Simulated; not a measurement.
# Cs3P: the cost of one run

Method: DFT PBE, scalar-relativistic, plane waves, PAW.

**1. The starting structure**

The structure is cubic, space group Pm-3m (No. 221). Conventional cell: a = 5.789 Å, b = 5.789 Å, c = 5.789 Å, α = 90.00°, β = 90.00°, γ = 90.00°. Cs (site symmetry 4/mmm) has 2 P at 2.89 Å as nearest neighbours. P (site symmetry m-3m) is surrounded by 6 Cs at 2.89 Å.

Coordinates:

```
Cs P
1.0
     5.78930    0.00000    0.00000
     0.00000    5.78930    0.00000
     0.00000    0.00000    5.78930
Cs P
3 1
Direct
  0.50000 0.00000 0.00000
  0.00000 0.50000 0.00000
  0.00000 0.00000 0.50000
  0.00000 0.00000 0.00000
```

This is candidate A: anti-ReO3 type (Pm-3m, No. 221).

(A quick probe on a coarse mesh, which set the mesh and smearing, is not shown.)

**3. Coarse relaxation (candidate A)**

Input file input.yaml:

```yaml
crystal:
  lattice:
    - [5.789300954, 0.0, 0.0]
    - [0.0, 5.789300954, 0.0]
    - [0.0, 0.0, 5.789300954]
  atoms:
    - { symbol: Cs, position: [0.5, 0.0, 0.0] }
    - { symbol: Cs, position: [0.0, 0.5, 0.0] }
    - { symbol: Cs, position: [0.0, 0.0, 0.5] }
    - { symbol: P, position: [0.0, 0.0, 0.0] }
basis:
  ecutwfc: 420
kpoints:
  mp_grid: { grid: [4, 4, 4] }
hamiltonian:
  xc: pbe
scf:
  occupations: { method: gaussian, width: 0.1 }
  lower_state_search: "off"
output:
  forces: true
  stress: true
  eigenvalues: true
relax:
  adjacent_minimum: "off"
  f_tol: 0.04
  max_steps: 70
  cell: { stress_tol: 0.4 }
```

Launch:

```
dft run input.yaml --threads 1 --pin off --max-ram 2560MiB --backend cpu --events-out ev --progress --plain --runs-dir out
```

Q: Estimate wall time and peak memory on 1 thread of Arm Neoverse V1, shared host.

About 33 s, with a peak of 0.48 GiB.
